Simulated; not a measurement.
# AcTe (rocksalt): from the first guess to the electronic structure

Aim: bring AcTe (rocksalt) to zero pressure, then compute its bands, density of states and charges. This structure was made by substitution into a known type, so it needn't be the compound's stable form.

Program: an electronic-structure code. Level of theory: DFT PBEsol, scalar-relativistic, plane waves, PAW. These are calculated values, not measurements.

3 further runs of the same task are left out: 1 that didn't finish, 2 set aside as unsound or not needed.

## Step 1: Starting point

The structure is cubic, space group Fm-3m (No. 225). Conventional cell: a = 7.144 Å, b = 7.144 Å, c = 7.144 Å, α = 90.00°, β = 90.00°, γ = 90.00°. Ac (site symmetry m-3m) has 6 Te at 3.57 Å as nearest neighbours. Te (site symmetry m-3m) has 6 Ac at 3.57 Å as nearest neighbours.

Structure file:

```
CELL_PARAMETERS angstrom
0.00000 3.57217 3.57217
3.57217 0.00000 3.57217
3.57217 3.57217 0.00000
ATOMIC_POSITIONS crystal
Ac 0.50000 0.50000 0.50000
Te 0.00000 0.00000 0.00000
```

## Step 2: At the starting volume (PBEsol, 6×6×6 mesh)

File input.yaml:

```yaml
crystal:
  lattice:
    - [0.0, 3.5721739512, 3.5721739512]
    - [3.5721739512, 0.0, 3.5721739512]
    - [3.5721739512, 3.5721739512, 0.0]
  atoms:
    - { symbol: Ac, position: [0.5, 0.5, 0.5] }
    - { symbol: Te, position: [0.0, 0.0, 0.0] }
basis:
  ecutwfc: 600
  ecutrho_ratio: 5
kpoints:
  mp_grid: { grid: [6, 6, 6] }
hamiltonian:
  xc: pbesol
scf:
  occupations: { method: gaussian, width: 0.05 }
output:
  forces: true
  stress: true
  eigenvalues: true
```

On the command line:

```sh
> dft run input.yaml --threads 4 --pin off --max-ram 4096MiB --backend cpu --events-out ev --progress --plain --runs-dir out
```

Standard output (excerpt; [...] marks lines left out):

```text
Warning: RAYON_NUM_THREADS=4 ignored (pool sized by the plan → 4); use --threads N
[...]
Pseudopotentials: kind: paw
Pseudopotential: Ac, paw, valence charge 21, recommended cutoff 590 eV (normal), Ac.paw
Pseudopotential: Te, paw, valence charge 16, recommended cutoff 420 eV (normal), Te.paw
Functional definition: PBEsol
[...]
Crystal: 2 atoms, lattice volume = 91.165 Å³
Basis set: ecut = 600 eV, 3071 PW (Γ), exchange–correlation on 96×96×96 points (8 copies of the dense FFT grid, shifted against one another)
Bands: 23, of which v1, the nominal top of the filled ones, is band 19 counted from 1 (18 counted from 0)
Symmetry: 48 space group operations
Space group: Fm-3m (ITA 225), of the structure as read, at distance tolerance 4.5e-5 Å
k-points: 16 of 216
[...]
SCF iter   1: F=—  HF=-22763.423528 eV  |F-HF|=—  |Δ(HF+E_count)|=         —  Δρ=3.81e-2  dr2=3.06e0  ethr=3.10e-3  ⟨swp⟩=11.1  Hψ=2387  notcnv=0
[...]
SCF iter   7: F=-22762.339619 eV  HF=-22762.339619 eV  |F-HF|=2.79e-8  |Δ(HF+E_count)|=   3.65e-8  Δρ=7.83e-6  dr2=2.05e-8  ethr=2.70e-10  ⟨swp⟩=12.6  Hψ=2423  notcnv=0
[...]
SCF converged after 7 iterations
Free energy (F): -22762.339619 eV
[...]
E sigma→0 (E₀):  -22762.339091 eV
Entropy (-TS):   -0.001056 eV (-0.528 meV/atom)
Fermi energy:    9.848197 eV
[...]
--- Forces (eV/Å), atoms counted from 1 ---
  atom   1  Ac     0.00000000    -0.00000000     0.00000000
  atom   2  Te    -0.00000000     0.00000000    -0.00000000
[...]
--- Stress (GPa, compression-positive) ---
       -7.928553      -0.000000       0.000000
       -0.000000      -7.928553      -0.000000
       -0.000000      -0.000000      -7.928553
  P = ⅓ Tr σ = -7.9286 GPa (-79.286 kbar)
--- Band table (eV; the first three rows and the last of 16) ---
  k-point 0: bands = ["-66.3460", "-66.3460", "-66.3419", "-66.3419", "-66.3419", "-27.5826", "-27.5826", "-27.5709", "-27.5709", "-27.5709", "-27.0746", "-6.6054", "-6.6054", "-6.6054", "-2.1232", "7.2707", "7.2707", "7.2707", "9.1911", "9.9353", "9.9353", "9.9353", "10.5007"]
[...]
```

It took 1.4 s on 4 threads of Arm Neoverse V1, shared host; peak memory 0.6 GiB.

Result: volume 45.582 Å³/atom, pressure -7.93 GPa, a metal on this mesh.

## Step 3: Volume 43.303 Å³/atom (PBEsol, 6×6×6 mesh)

input.yaml, as its differences from that of step 2:

```diff
@@ -2,5 +2,5 @@
   lattice:
-    - [0.0, 3.5721739512, 3.5721739512]
-    - [3.5721739512, 0.0, 3.5721739512]
-    - [3.5721739512, 3.5721739512, 0.0]
+    - [0.0, 3.5116169312, 3.5116169312]
+    - [3.5116169312, 0.0, 3.5116169312]
+    - [3.5116169312, 3.5116169312, 0.0]
   atoms:
```

On the command line:

```sh
> dft run input.yaml --threads 4 --pin off --max-ram 4096MiB --backend cpu --events-out ev --progress --plain --runs-dir out
```

Standard output (excerpt; [...] marks lines left out):

```text
Warning: RAYON_NUM_THREADS=4 ignored (pool sized by the plan → 4); use --threads N
[...]
[... 4 set-up lines as earlier in the session ...]
[...]
Crystal: 2 atoms, lattice volume = 86.607 Å³
Basis set: ecut = 600 eV, 2891 PW (Γ), exchange–correlation on 90×90×90 points (8 copies of the dense FFT grid, shifted against one another)
Bands: 23, of which v1, the nominal top of the filled ones, is band 19 counted from 1 (18 counted from 0)
[... 1 set-up line as earlier in the session ...]
Space group: Fm-3m (ITA 225), of the structure as read, at distance tolerance 4.4e-5 Å
k-points: 16 of 216
[...]
SCF iter   1: F=—  HF=-22763.654487 eV  |F-HF|=—  |Δ(HF+E_count)|=         —  Δρ=3.92e-2  dr2=3.04e0  ethr=3.10e-3  ⟨swp⟩=11.1  Hψ=2399  notcnv=0
[...]
SCF iter   8: F=-22762.553893 eV  HF=-22762.553893 eV  |F-HF|=1.46e-11  |Δ(HF+E_count)|=   1.93e-7  Δρ=1.25e-6  dr2=3.44e-10  ethr=2.70e-10  ⟨swp⟩=11.3  Hψ=2219  notcnv=0
[...]
SCF converged after 8 iterations
Free energy (F): -22762.553893 eV
[...]
E sigma→0 (E₀):  -22762.553556 eV
Entropy (-TS):   -0.000674 eV (-0.337 meV/atom)
Fermi energy:    10.507217 eV
[...]
--- Forces (eV/Å), atoms counted from 1 ---
  atom   1  Ac     0.00000000    -0.00000000    -0.00000000
  atom   2  Te    -0.00000000     0.00000000     0.00000000
[...]
--- Stress (GPa, compression-positive) ---
       -7.050612      -0.000000       0.000000
       -0.000000      -7.050612       0.000000
        0.000000       0.000000      -7.050612
  P = ⅓ Tr σ = -7.0506 GPa (-70.506 kbar)
--- Band table (eV; the first three rows and the last of 16) ---
  k-point 0: bands = ["-65.5345", "-65.5345", "-65.5304", "-65.5304", "-65.5304", "-26.9923", "-26.9923", "-26.9786", "-26.9786", "-26.9786", "-26.2857", "-5.8397", "-5.8397", "-5.8397", "-1.6282", "7.8635", "7.8635", "7.8635", "10.0017", "10.5354", "10.5354", "10.5354", "11.1549"]
[...]
```

It took 1.4 s on 4 threads of Arm Neoverse V1, shared host; peak memory 0.57 GiB.

This gives: volume 43.303 Å³/atom, pressure -7.05 GPa, metallic.

## Step 4: Stepping to 41.138 Å³/atom (PBEsol, 6×6×6 mesh)

input.yaml, as its differences from that of step 3:

```diff
@@ -2,5 +2,5 @@
   lattice:
-    - [0.0, 3.5116169312, 3.5116169312]
-    - [3.5116169312, 0.0, 3.5116169312]
-    - [3.5116169312, 3.5116169312, 0.0]
+    - [0.0, 3.4520864997, 3.4520864997]
+    - [3.4520864997, 0.0, 3.4520864997]
+    - [3.4520864997, 3.4520864997, 0.0]
   atoms:
```

On the command line:

```sh
> dft run input.yaml --threads 4 --pin off --max-ram 4096MiB --backend cpu --events-out ev --progress --plain --runs-dir out
```

Standard output (excerpt; [...] marks lines left out):

```text
Warning: RAYON_NUM_THREADS=4 ignored (pool sized by the plan → 4); use --threads N
[...]
[... 4 set-up lines as earlier in the session ...]
[...]
Crystal: 2 atoms, lattice volume = 82.276 Å³
Basis set: ecut = 600 eV, 2733 PW (Γ), exchange–correlation on 90×90×90 points (8 copies of the dense FFT grid, shifted against one another)
Bands: 23, of which v1, the nominal top of the filled ones, is band 19 counted from 1 (18 counted from 0)
[... 1 set-up line as earlier in the session ...]
Space group: Fm-3m (ITA 225), of the structure as read, at distance tolerance 4.3e-5 Å
k-points: 16 of 216
[...]
SCF iter   1: F=—  HF=-22763.843355 eV  |F-HF|=—  |Δ(HF+E_count)|=         —  Δρ=4.04e-2  dr2=3.02e0  ethr=3.10e-3  ⟨swp⟩=10.9  Hψ=2377  notcnv=0
[...]
SCF iter   8: F=-22762.727947 eV  HF=-22762.727947 eV  |F-HF|=9.02e-10  |Δ(HF+E_count)|=   1.33e-7  Δρ=1.32e-6  dr2=7.08e-10  ethr=2.70e-10  ⟨swp⟩=10.8  Hψ=2114  notcnv=0
[...]
SCF converged after 8 iterations
Free energy (F): -22762.727947 eV
[...]
E sigma→0 (E₀):  -22762.727443 eV
Entropy (-TS):   -0.001008 eV (-0.504 meV/atom)
Fermi energy:    11.151194 eV
[...]
--- Forces (eV/Å), atoms counted from 1 ---
  atom   1  Ac     0.00000000    -0.00000000    -0.00000000
  atom   2  Te    -0.00000000     0.00000000     0.00000000
[...]
--- Stress (GPa, compression-positive) ---
       -5.747275       0.000000       0.000000
        0.000000      -5.747275       0.000000
        0.000000      -0.000000      -5.747275
  P = ⅓ Tr σ = -5.7473 GPa (-57.473 kbar)
--- Band table (eV; the first three rows and the last of 16) ---
  k-point 0: bands = ["-64.6915", "-64.6915", "-64.6873", "-64.6873", "-64.6873", "-26.3666", "-26.3666", "-26.3508", "-26.3508", "-26.3508", "-25.4693", "-5.0483", "-5.0483", "-5.0483", "-1.1067", "8.4909", "8.4909", "8.4909", "10.8603", "11.1588", "11.1588", "11.1588", "11.8368"]
[...]
```

Wall time 1.3 s (4 threads of Arm Neoverse V1, shared host); peak memory 0.56 GiB.

Result: volume 41.138 Å³/atom, pressure -5.75 GPa, no gap.

## Step 5: Volume 39.081 Å³/atom (PBEsol, 6×6×6 mesh)

input.yaml, as its differences from that of step 4:

```diff
@@ -2,5 +2,5 @@
   lattice:
-    - [0.0, 3.4520864997, 3.4520864997]
-    - [3.4520864997, 0.0, 3.4520864997]
-    - [3.4520864997, 3.4520864997, 0.0]
+    - [0.0, 3.3935652536, 3.3935652536]
+    - [3.3935652536, 0.0, 3.3935652536]
+    - [3.3935652536, 3.3935652536, 0.0]
   atoms:
```

On the command line:

```sh
> dft run input.yaml --threads 4 --pin off --max-ram 4096MiB --backend cpu --events-out ev --progress --plain --runs-dir out
```

Standard output (excerpt; [...] marks lines left out):

```text
Warning: RAYON_NUM_THREADS=4 ignored (pool sized by the plan → 4); use --threads N
[...]
[... 4 set-up lines as earlier in the session ...]
[...]
Crystal: 2 atoms, lattice volume = 78.163 Å³
Basis set: ecut = 600 eV, 2637 PW (Γ), exchange–correlation on 90×90×90 points (8 copies of the dense FFT grid, shifted against one another)
Bands: 23, of which v1, the nominal top of the filled ones, is band 19 counted from 1 (18 counted from 0)
[... 2 set-up lines as earlier in the session ...]
k-points: 16 of 216
[...]
SCF iter   1: F=—  HF=-22763.982948 eV  |F-HF|=—  |Δ(HF+E_count)|=         —  Δρ=4.15e-2  dr2=2.99e0  ethr=3.10e-3  ⟨swp⟩=11.1  Hψ=2368  notcnv=0
[...]
SCF iter   8: F=-22762.854136 eV  HF=-22762.854136 eV  |F-HF|=2.80e-10  |Δ(HF+E_count)|=   4.17e-8  Δρ=8.48e-7  dr2=3.07e-10  ethr=2.70e-10  ⟨swp⟩=10.7  Hψ=2008  notcnv=0
[...]
SCF converged after 8 iterations
Free energy (F): -22762.854136 eV
[...]
E sigma→0 (E₀):  -22762.853539 eV
Entropy (-TS):   -0.001193 eV (-0.597 meV/atom)
Fermi energy:    11.816041 eV
[...]
--- Forces (eV/Å), atoms counted from 1 ---
  atom   1  Ac     0.00000000     0.00000000     0.00000000
  atom   2  Te    -0.00000000     0.00000000    -0.00000000
[...]
--- Stress (GPa, compression-positive) ---
       -3.990856       0.000000       0.000000
        0.000000      -3.990856       0.000000
        0.000000      -0.000000      -3.990856
  P = ⅓ Tr σ = -3.9909 GPa (-39.909 kbar)
--- Band table (eV; the first three rows and the last of 16) ---
  k-point 0: bands = ["-63.8144", "-63.8144", "-63.8102", "-63.8102", "-63.8102", "-25.7092", "-25.7092", "-25.6908", "-25.6908", "-25.6908", "-24.6232", "-4.2291", "-4.2291", "-4.2291", "-0.5594", "9.1529", "9.1529", "9.1529", "11.7688", "11.8075", "11.8075", "11.8075", "12.5488"]
[...]
```

Run time: 1.2 s. Hardware: 4 threads of Arm Neoverse V1, shared host; peak memory 0.54 GiB.

In short: volume 39.081 Å³/atom, pressure -3.99 GPa, metallic.

## Step 6: Volume 37.127 Å³/atom (PBEsol, 6×6×6 mesh)

input.yaml, as its differences from that of step 5:

```diff
@@ -2,5 +2,5 @@
   lattice:
-    - [0.0, 3.3935652536, 3.3935652536]
-    - [3.3935652536, 0.0, 3.3935652536]
-    - [3.3935652536, 3.3935652536, 0.0]
+    - [0.0, 3.3360360846, 3.3360360846]
+    - [3.3360360846, 0.0, 3.3360360846]
+    - [3.3360360846, 3.3360360846, 0.0]
   atoms:
```

On the command line:

```sh
> dft run input.yaml --threads 4 --pin off --max-ram 4096MiB --backend cpu --events-out ev --progress --plain --runs-dir out
```

Standard output (excerpt; [...] marks lines left out):

```text
Warning: RAYON_NUM_THREADS=4 ignored (pool sized by the plan → 4); use --threads N
[...]
[... 4 set-up lines as earlier in the session ...]
[...]
Crystal: 2 atoms, lattice volume = 74.254 Å³
Basis set: ecut = 600 eV, 2445 PW (Γ), exchange–correlation on 90×90×90 points (8 copies of the dense FFT grid, shifted against one another)
Bands: 23, of which v1, the nominal top of the filled ones, is band 19 counted from 1 (18 counted from 0)
[... 1 set-up line as earlier in the session ...]
Space group: Fm-3m (ITA 225), of the structure as read, at distance tolerance 4.2e-5 Å
k-points: 16 of 216
[...]
SCF iter   1: F=—  HF=-22764.064509 eV  |F-HF|=—  |Δ(HF+E_count)|=         —  Δρ=4.27e-2  dr2=2.96e0  ethr=3.10e-3  ⟨swp⟩=10.8  Hψ=2340  notcnv=0
[...]
SCF iter   7: F=-22762.926579 eV  HF=-22762.926579 eV  |F-HF|=4.47e-9  |Δ(HF+E_count)|=   4.02e-8  Δρ=5.39e-6  dr2=1.03e-8  ethr=2.70e-10  ⟨swp⟩=11.6  Hψ=2304  notcnv=0
[...]
SCF converged after 7 iterations
Free energy (F): -22762.926579 eV
[...]
E sigma→0 (E₀):  -22762.926104 eV
Entropy (-TS):   -0.000950 eV (-0.475 meV/atom)
Fermi energy:    12.513488 eV
[...]
--- Forces (eV/Å), atoms counted from 1 ---
  atom   1  Ac     0.00000000    -0.00000000    -0.00000000
  atom   2  Te    -0.00000000     0.00000000    -0.00000000
[...]
--- Stress (GPa, compression-positive) ---
       -1.784558       0.000000       0.000000
        0.000000      -1.784558      -0.000000
        0.000000       0.000000      -1.784558
  P = ⅓ Tr σ = -1.7846 GPa (-17.846 kbar)
--- Band table (eV; the first three rows and the last of 16) ---
  k-point 0: bands = ["-62.8991", "-62.8991", "-62.8946", "-62.8946", "-62.8946", "-25.0234", "-25.0234", "-25.0022", "-25.0022", "-25.0022", "-23.7441", "-3.3790", "-3.3790", "-3.3790", "0.0141", "9.8498", "9.8498", "9.8498", "12.4835", "12.4835", "12.4835", "12.7293", "13.2937"]
[...]
```

Wall time 1.3 s (4 threads of Arm Neoverse V1, shared host); peak memory 0.53 GiB.

Read off: volume 37.127 Å³/atom, pressure -1.78 GPa, metallic.

## Step 7: Volume 35.877 Å³/atom (PBEsol, 6×6×6 mesh)

input.yaml, as its differences from that of step 6:

```diff
@@ -2,5 +2,5 @@
   lattice:
-    - [0.0, 3.3360360846, 3.3360360846]
-    - [3.3360360846, 0.0, 3.3360360846]
-    - [3.3360360846, 3.3360360846, 0.0]
+    - [0.0, 3.2981493231, 3.2981493231]
+    - [3.2981493231, 0.0, 3.2981493231]
+    - [3.2981493231, 3.2981493231, 0.0]
   atoms:
```

On the command line:

```sh
> dft run input.yaml --threads 4 --pin off --max-ram 4096MiB --backend cpu --events-out ev --progress --plain --runs-dir out
```

Standard output (excerpt; [...] marks lines left out):

```text
Warning: RAYON_NUM_THREADS=4 ignored (pool sized by the plan → 4); use --threads N
[...]
[... 4 set-up lines as earlier in the session ...]
[...]
Crystal: 2 atoms, lattice volume = 71.753 Å³
Basis set: ecut = 600 eV, 2421 PW (Γ), exchange–correlation on 90×90×90 points (8 copies of the dense FFT grid, shifted against one another)
Bands: 23, of which v1, the nominal top of the filled ones, is band 19 counted from 1 (18 counted from 0)
[... 2 set-up lines as earlier in the session ...]
k-points: 16 of 216
[...]
SCF iter   1: F=—  HF=-22764.082447 eV  |F-HF|=—  |Δ(HF+E_count)|=         —  Δρ=4.36e-2  dr2=2.93e0  ethr=3.10e-3  ⟨swp⟩=10.6  Hψ=2297  notcnv=0
[...]
SCF iter   7: F=-22762.940218 eV  HF=-22762.940218 eV  |F-HF|=3.66e-9  |Δ(HF+E_count)|=   5.92e-8  Δρ=5.05e-6  dr2=9.10e-9  ethr=2.70e-10  ⟨swp⟩=10.9  Hψ=2232  notcnv=0
[...]
SCF converged after 7 iterations
Free energy (F): -22762.940218 eV
[...]
E sigma→0 (E₀):  -22762.939744 eV
Entropy (-TS):   -0.000949 eV (-0.474 meV/atom)
Fermi energy:    12.986311 eV
[...]
--- Forces (eV/Å), atoms counted from 1 ---
  atom   1  Ac     0.00000000    -0.00000000    -0.00000000
  atom   2  Te    -0.00000000    -0.00000000    -0.00000000
[...]
--- Stress (GPa, compression-positive) ---
        0.098154       0.000000       0.000000
        0.000000       0.098154       0.000000
       -0.000000      -0.000000       0.098154
  P = ⅓ Tr σ = 0.0982 GPa (0.982 kbar)
--- Band table (eV; the first three rows and the last of 16) ---
  k-point 0: bands = ["-62.2694", "-62.2694", "-62.2648", "-62.2648", "-62.2648", "-24.5435", "-24.5435", "-24.5203", "-24.5203", "-24.5203", "-23.1418", "-2.7965", "-2.7965", "-2.7965", "0.4147", "10.3369", "10.3369", "10.3369", "12.9501", "12.9501", "12.9501", "13.4005", "13.8092"]
[...]
```

Run time: 1.2 s. Hardware: 4 threads of Arm Neoverse V1, shared host; peak memory 0.53 GiB.

Result: volume 35.877 Å³/atom, pressure 0.10 GPa, a metal on this mesh.

## Step 8: The same volume on a finer mesh

input.yaml, as its differences from that of step 7:

```diff
@@ -12,3 +12,3 @@
 kpoints:
-  mp_grid: { grid: [6, 6, 6] }
+  mp_grid: { grid: [8, 8, 8] }
 hamiltonian:
```

On the command line:

```sh
> dft run input.yaml --threads 4 --pin off --max-ram 4096MiB --backend cpu --events-out ev --progress --plain --runs-dir out
```

Standard output (excerpt; [...] marks lines left out):

```text
Warning: RAYON_NUM_THREADS=4 ignored (pool sized by the plan → 4); use --threads N
[...]
[... 4 set-up lines as earlier in the session ...]
[...]
Crystal: 2 atoms, lattice volume = 71.753 Å³
Basis set: ecut = 600 eV, 2421 PW (Γ), exchange–correlation on 90×90×90 points (8 copies of the dense FFT grid, shifted against one another)
Bands: 23, of which v1, the nominal top of the filled ones, is band 19 counted from 1 (18 counted from 0)
[... 2 set-up lines as earlier in the session ...]
k-points: 29 of 512
[...]
SCF iter   1: F=—  HF=-22764.065415 eV  |F-HF|=—  |Δ(HF+E_count)|=         —  Δρ=4.37e-2  dr2=2.96e0  ethr=3.10e-3  ⟨swp⟩=10.1  Hψ=4131  notcnv=0
[...]
SCF iter   7: F=-22762.918130 eV  HF=-22762.918130 eV  |F-HF|=3.59e-9  |Δ(HF+E_count)|=   6.16e-8  Δρ=5.17e-6  dr2=9.49e-9  ethr=2.70e-10  ⟨swp⟩=11.1  Hψ=4145  notcnv=0
[...]
SCF converged after 7 iterations
Free energy (F): -22762.918130 eV
[...]
E sigma→0 (E₀):  -22762.917344 eV
Entropy (-TS):   -0.001571 eV (-0.785 meV/atom)
Fermi energy:    12.912321 eV
[...]
--- Forces (eV/Å), atoms counted from 1 ---
  atom   1  Ac     0.00000000    -0.00000000    -0.00000000
  atom   2  Te    -0.00000000     0.00000000    -0.00000000
[...]
--- Stress (GPa, compression-positive) ---
        0.126600      -0.000000      -0.000000
        0.000000       0.126600       0.000000
        0.000000      -0.000000       0.126600
  P = ⅓ Tr σ = 0.1266 GPa (1.266 kbar)
--- Band table (eV; the first three rows and the last of 29) ---
  k-point 0: bands = ["-62.2666", "-62.2666", "-62.2625", "-62.2625", "-62.2625", "-24.5473", "-24.5473", "-24.5243", "-24.5243", "-24.5243", "-23.1410", "-2.7963", "-2.7963", "-2.7963", "0.4126", "10.3352", "10.3352", "10.3352", "12.9503", "12.9503", "12.9503", "13.3994", "13.8088"]
[...]
```

It took 1.8 s on 4 threads of Arm Neoverse V1, shared host; peak memory 0.57 GiB.

Result: volume 35.877 Å³/atom, pressure 0.13 GPa, no gap.

## Step 9: Stepping to 36.020 Å³/atom

input.yaml, as its differences from that of step 8:

```diff
@@ -2,5 +2,5 @@
   lattice:
-    - [0.0, 3.2981493231, 3.2981493231]
-    - [3.2981493231, 0.0, 3.2981493231]
-    - [3.2981493231, 3.2981493231, 0.0]
+    - [0.0, 3.3025410051, 3.3025410051]
+    - [3.3025410051, 0.0, 3.3025410051]
+    - [3.3025410051, 3.3025410051, 0.0]
   atoms:
```

On the command line:

```sh
> dft run input.yaml --threads 4 --pin off --max-ram 4096MiB --backend cpu --events-out ev --progress --plain --runs-dir out
```

Standard output (excerpt; [...] marks lines left out):

```text
Warning: RAYON_NUM_THREADS=4 ignored (pool sized by the plan → 4); use --threads N
[...]
[... 4 set-up lines as earlier in the session ...]
[...]
Crystal: 2 atoms, lattice volume = 72.040 Å³
Basis set: ecut = 600 eV, 2421 PW (Γ), exchange–correlation on 90×90×90 points (8 copies of the dense FFT grid, shifted against one another)
Bands: 23, of which v1, the nominal top of the filled ones, is band 19 counted from 1 (18 counted from 0)
[... 2 set-up lines as earlier in the session ...]
k-points: 29 of 512
[...]
SCF iter   1: F=—  HF=-22764.064901 eV  |F-HF|=—  |Δ(HF+E_count)|=         —  Δρ=4.36e-2  dr2=2.96e0  ethr=3.10e-3  ⟨swp⟩=10.3  Hψ=4180  notcnv=0
[...]
SCF iter   7: F=-22762.918144 eV  HF=-22762.918144 eV  |F-HF|=3.77e-9  |Δ(HF+E_count)|=   5.72e-8  Δρ=5.33e-6  dr2=1.01e-8  ethr=2.70e-10  ⟨swp⟩=11.3  Hψ=4070  notcnv=0
[...]
SCF converged after 7 iterations
Free energy (F): -22762.918144 eV
[...]
E sigma→0 (E₀):  -22762.917354 eV
Entropy (-TS):   -0.001580 eV (-0.790 meV/atom)
Fermi energy:    12.857247 eV
[...]
--- Forces (eV/Å), atoms counted from 1 ---
  atom   1  Ac     0.00000000    -0.00000000     0.00000000
  atom   2  Te    -0.00000000     0.00000000    -0.00000000
[...]
--- Stress (GPa, compression-positive) ---
       -0.108943       0.000000       0.000000
       -0.000000      -0.108943       0.000000
        0.000000       0.000000      -0.108943
  P = ⅓ Tr σ = -0.1089 GPa (-1.089 kbar)
--- Band table (eV; the first three rows and the last of 29) ---
  k-point 0: bands = ["-62.3408", "-62.3408", "-62.3367", "-62.3367", "-62.3367", "-24.6040", "-24.6040", "-24.5812", "-24.5812", "-24.5812", "-23.2119", "-2.8648", "-2.8648", "-2.8648", "0.3652", "10.2775", "10.2775", "10.2775", "12.8953", "12.8953", "12.8953", "13.3200", "13.7479"]
[...]
```

Wall time 1.8 s (4 threads of Arm Neoverse V1, shared host); peak memory 0.57 GiB.

Read off: volume 36.020 Å³/atom, pressure -0.11 GPa, a metal on this mesh.

[end of part 1 of 2]
